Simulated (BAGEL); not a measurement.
# B2H2F4 ((F2B-mu-H)2): PBE0/cc-pVDZ (density fitting with qzvpp-jkfit)

What is the energy change on altering one bond length of B2H2F4 ((F2B-mu-H)2) at PBE0/cc-pVDZ (density fitting with qzvpp-jkfit)? 

Program for the calculation: BAGEL 1.2.2.

1 further run of the same task is left out (set aside as unsound or not needed). Runs told in other sessions of the task aren't counted.

## (1) The molecule

The species is B2H2F4 (8 atoms), meant as a singlet with charge 0. The coordinates come from a GFN1-xTB relaxation.

Bond lengths: B1–F2 1.333 Å, B1–F3 1.333 Å, B1–B5 1.833 Å, B5–F6 1.333 Å, B5–F7 1.333 Å, B1–H4 1.353 Å, B5–H8 1.354 Å. Some angles: F2–B1–F3 118.7°, F2–B1–B5 120.6°, F3–B1–B5 120.6°, B1–B5–F6 120.6°, B1–B5–F7 120.6°, F6–B5–F7 118.7°, F2–B1–H4 110.4°, F3–B1–H4 110.4°, H4–B1–B5 48.1°, B1–B5–H8 48.1°.

## (2) A single-point energy at PBE0/cc-pVDZ (density fitting with qzvpp-jkfit)

input.json

```json
{ "bagel" : [

{
  "title" : "molecule",
  "basis" : "cc-pvdz.json",
  "df_basis" : "qzvpp-jkfit",
  "angstrom" : true,
  "geometry" : [
    { "atom" : "B", "xyz" : [   -0.568270,   -0.155940,    0.702050 ] },
    { "atom" : "F", "xyz" : [   -1.297360,   -1.270580,    0.750940 ] },
    { "atom" : "F", "xyz" : [   -0.704480,    0.741470,    1.677910 ] },
    { "atom" : "H", "xyz" : [    0.738370,   -0.454110,    0.513320 ] },
    { "atom" : "B", "xyz" : [    0.568480,    0.156040,   -0.702050 ] },
    { "atom" : "F", "xyz" : [    0.704650,   -0.741350,   -1.677960 ] },
    { "atom" : "F", "xyz" : [    1.297430,    1.270510,   -0.751080 ] },
    { "atom" : "H", "xyz" : [   -0.738820,    0.453960,   -0.513130 ] }
  ]
},
{
  "title" : "ks",
  "xc_func" : "pbe0"
},
{
  "title" : "print",
  "file" : "orbitals.molden",
  "orbitals" : true
}

]}
```

The basis set cc-pVDZ is read from a file made from the Basis Set Exchange's data (not shown).

The run is started by

```sh
$ BAGEL_NUM_THREADS=1 BAGEL input.json > input.out
```

What it wrote:

```text
* using 1 threads per process

  ===============================================================
  ===============================================================

  *** Geometry ***

  { "atom" : "B", "xyz" : [     -1.073875,     -0.294684,      1.326682 ] },
  { "atom" : "F", "xyz" : [     -2.451655,     -2.401048,      1.419071 ] },
  { "atom" : "F", "xyz" : [     -1.331274,      1.401175,      3.170790 ] },
  { "atom" : "H", "xyz" : [      1.395317,     -0.858144,      0.970034 ] },
  { "atom" : "B", "xyz" : [      1.074272,      0.294873,     -1.326682 ] },
  { "atom" : "F", "xyz" : [      1.331596,     -1.400948,     -3.170885 ] },
  { "atom" : "F", "xyz" : [      2.451787,      2.400916,     -1.419335 ] },
  { "atom" : "H", "xyz" : [     -1.396167,      0.857860,     -0.969675 ] },

  Number of auxiliary basis functions:      494

  Since a DF basis is specified, we compute 2- and 3-index integrals:
    o Being stored without compression. Storage requirement is 0.035 GB

  Number of basis functions:       94
  Number of electrons      :       48

    * METHOD: MOLECULE                             0.26

  *** Kohn-Sham DFT ***

    * Removing 16096 points whose weight is below 1.00e-10
    * Grid points: 103152

  === Nuclear Repulsion ===
   224.5177269072

       - DIIS with orbital gradients will be used.

  === KS iteration (pbe0 / cc-pvdz.json) ===
      0       -419.20551584          0.10000286           0.45
      1       -399.02668672          0.17044430           0.43
      2       -426.28744644          0.09728941           0.40
      3       -448.55220449          0.04618815           0.40
      4       -449.46601971          0.02778763           0.42
      5       -449.70108306          0.02282980           0.43
      6       -450.00441663          0.00728702           0.42
      7       -450.04753270          0.00093680           0.41
      8       -450.04811645          0.00011965           0.41
      9       -450.04812414          0.00005755           0.41
     10       -450.04812706          0.00001531           0.40
     11       -450.04812727          0.00000216           0.42
     12       -450.04812727          0.00000151           0.42
     13       -450.04812727          0.00000021           0.42
     14       -450.04812727          0.00000005           0.42
     15       -450.04812727          0.00000004           0.41
     16       -450.04812727          0.00000001           0.42
     17       -450.04812727          0.00000000           0.42
    * SCF iteration converged.

    * Permanent dipole moment:
           (   -0.000702,    -0.000388,     0.000328) a.u.

    * METHOD: KS                                   8.18

    * METHOD: PRINT                                0.02

  ===============================================================
```

It took 8.7 s on 1 thread of Arm Neoverse V1, shared host; peak memory 0.46 GiB.

## (3) The distorted shape

calc.json

```json
{ "bagel" : [

{
  "title" : "molecule",
  "basis" : "cc-pvdz.json",
  "df_basis" : "qzvpp-jkfit",
  "angstrom" : "true",
  "geometry" : [
    { "atom" : "B", "xyz" : [   -1.443002,   -1.493292,    0.760885 ] },
    { "atom" : "F", "xyz" : [   -2.172092,   -2.607932,    0.809775 ] },
    { "atom" : "F", "xyz" : [   -1.579212,   -0.595882,    1.736745 ] },
    { "atom" : "H", "xyz" : [   -0.136362,   -1.791462,    0.572155 ] },
    { "atom" : "B", "xyz" : [   -0.306252,   -1.181312,   -0.643215 ] },
    { "atom" : "F", "xyz" : [   -0.170082,   -2.078702,   -1.619125 ] },
    { "atom" : "F", "xyz" : [    1.297430,    1.270510,   -0.751080 ] },
    { "atom" : "H", "xyz" : [   -1.613552,   -0.883392,   -0.454295 ] }
  ]
},
{ "title" : "ks", "xc_func" : "pbe0" },
{ "title" : "print", "file" : "orbitals.molden", "orbitals" : "true" }

]}
```

The basis set cc-pVDZ is read from a file made from the Basis Set Exchange's data (not shown).

The run is started by

```sh
$ BAGEL_NUM_THREADS=1 BAGEL calc.json > calc.out
```

What it wrote:

```text
* using 1 threads per process

  ===============================================================
  ===============================================================

  *** Geometry ***

  { "atom" : "B", "xyz" : [     -2.726879,     -2.821913,      1.437864 ] },
  { "atom" : "F", "xyz" : [     -4.104659,     -4.928277,      1.530253 ] },
  { "atom" : "F", "xyz" : [     -2.984278,     -1.126054,      3.281972 ] },
  { "atom" : "H", "xyz" : [     -0.257687,     -3.385373,      1.081216 ] },
  { "atom" : "B", "xyz" : [     -0.578732,     -2.232356,     -1.215500 ] },
  { "atom" : "F", "xyz" : [     -0.321408,     -3.928177,     -3.059703 ] },
  { "atom" : "F", "xyz" : [      2.451787,      2.400916,     -1.419335 ] },
  { "atom" : "H", "xyz" : [     -3.049171,     -1.669369,     -0.858493 ] },

  Number of auxiliary basis functions:      494

  Since a DF basis is specified, we compute 2- and 3-index integrals:
    o Being stored without compression. Storage requirement is 0.035 GB

  Number of basis functions:       94
  Number of electrons      :       48

    * METHOD: MOLECULE                             0.26

  *** Kohn-Sham DFT ***

    * Removing 14548 points whose weight is below 1.00e-10
    * Grid points: 104700

  === Nuclear Repulsion ===
   196.5451747835

       - DIIS with orbital gradients will be used.

  === KS iteration (pbe0 / cc-pvdz.json) ===
      0       -417.18200705          0.10222925           0.44
      1       -369.68009253          0.16308073           0.43
      2       -277.88218525          0.21795963           0.42
      3       -435.54905549          0.09036218           0.42
      4       -410.12433861          0.13831011           0.42
      5       -449.30253811          0.01932996           0.42
      6       -448.45657387          0.02544504           0.42
      7       -449.49119132          0.01194097           0.43
      8       -449.74053236          0.00643649           0.42
      9       -449.78924815          0.00222888           0.42
     10       -449.79250867          0.00134349           0.42
     11       -449.79311568          0.00114013           0.43
     12       -449.79425370          0.00050239           0.42
     13       -449.79456602          0.00020687           0.42
     14       -449.79464101          0.00016387           0.42
     15       -449.79465734          0.00005012           0.42
     16       -449.79466647          0.00002634           0.43
     17       -449.79466818          0.00002771           0.43
     18       -449.79466781          0.00004703           0.43
     19       -449.79466986          0.00001101           0.43
     20       -449.79467008          0.00000435           0.43
     21       -449.79467008          0.00000547           0.43
     22       -449.79467011          0.00000169           0.43
     23       -449.79467011          0.00000105           0.44
     24       -449.79467011          0.00000096           0.43
     25       -449.79467012          0.00000069           0.43
     26       -449.79467012          0.00000030           0.43
     27       -449.79467012          0.00000022           0.43
     28       -449.79467012          0.00000021           0.42
     29       -449.79467012          0.00000017           0.43
     30       -449.79467012          0.00000009           0.43
     31       -449.79467012          0.00000005           0.42
     32       -449.79467012          0.00000003           0.42
     33       -449.79467012          0.00000001           0.43
     34       -449.79467012          0.00000002           0.43
     35       -449.79467012          0.00000001           0.43
     36       -449.79467012          0.00000001           0.43
     37       -449.79467012          0.00000000           0.43
    * SCF iteration converged.

    * Permanent dipole moment:
           (    1.185662,     1.648586,    -0.243734) a.u.

    * METHOD: KS                                  16.89

    * METHOD: PRINT                                0.02

  ===============================================================
```

Wall time 17 s (1 thread of Arm Neoverse V1, shared host); peak memory 0.47 GiB.

## (4) What came out

At PBE0/cc-pVDZ (density fitting with qzvpp-jkfit):

| quantity | value |
| --- | --- |
| first shape: total energy | -450.04813 Eh |
| first shape: dipole moment | 0.00 D |
| first shape: HOMO energy | -10.24 eV |
| first shape: LUMO energy | 0.58 eV |
| first shape: HOMO–LUMO gap | 10.81 eV |
| distorted shape: total energy | -449.79467 Eh |
| distorted shape: dipole moment | 5.20 D |
| distorted shape: HOMO energy | -7.98 eV |
| distorted shape: LUMO energy | -5.00 eV |
| distorted shape: HOMO–LUMO gap | 2.97 eV |
| energy change with the B5–F7 bond stretched from 1.333 to 2.932 Å | 6.897 eV |

**Reading.** With the B5–F7 bond stretched from 1.333 to 2.932 Å the energy rises by 6.90 eV (159 kcal/mol). The first shape isn't relaxed at this level, so the change isn't measured from a minimum. A restricted reference can't describe the breaking bond well at this length.
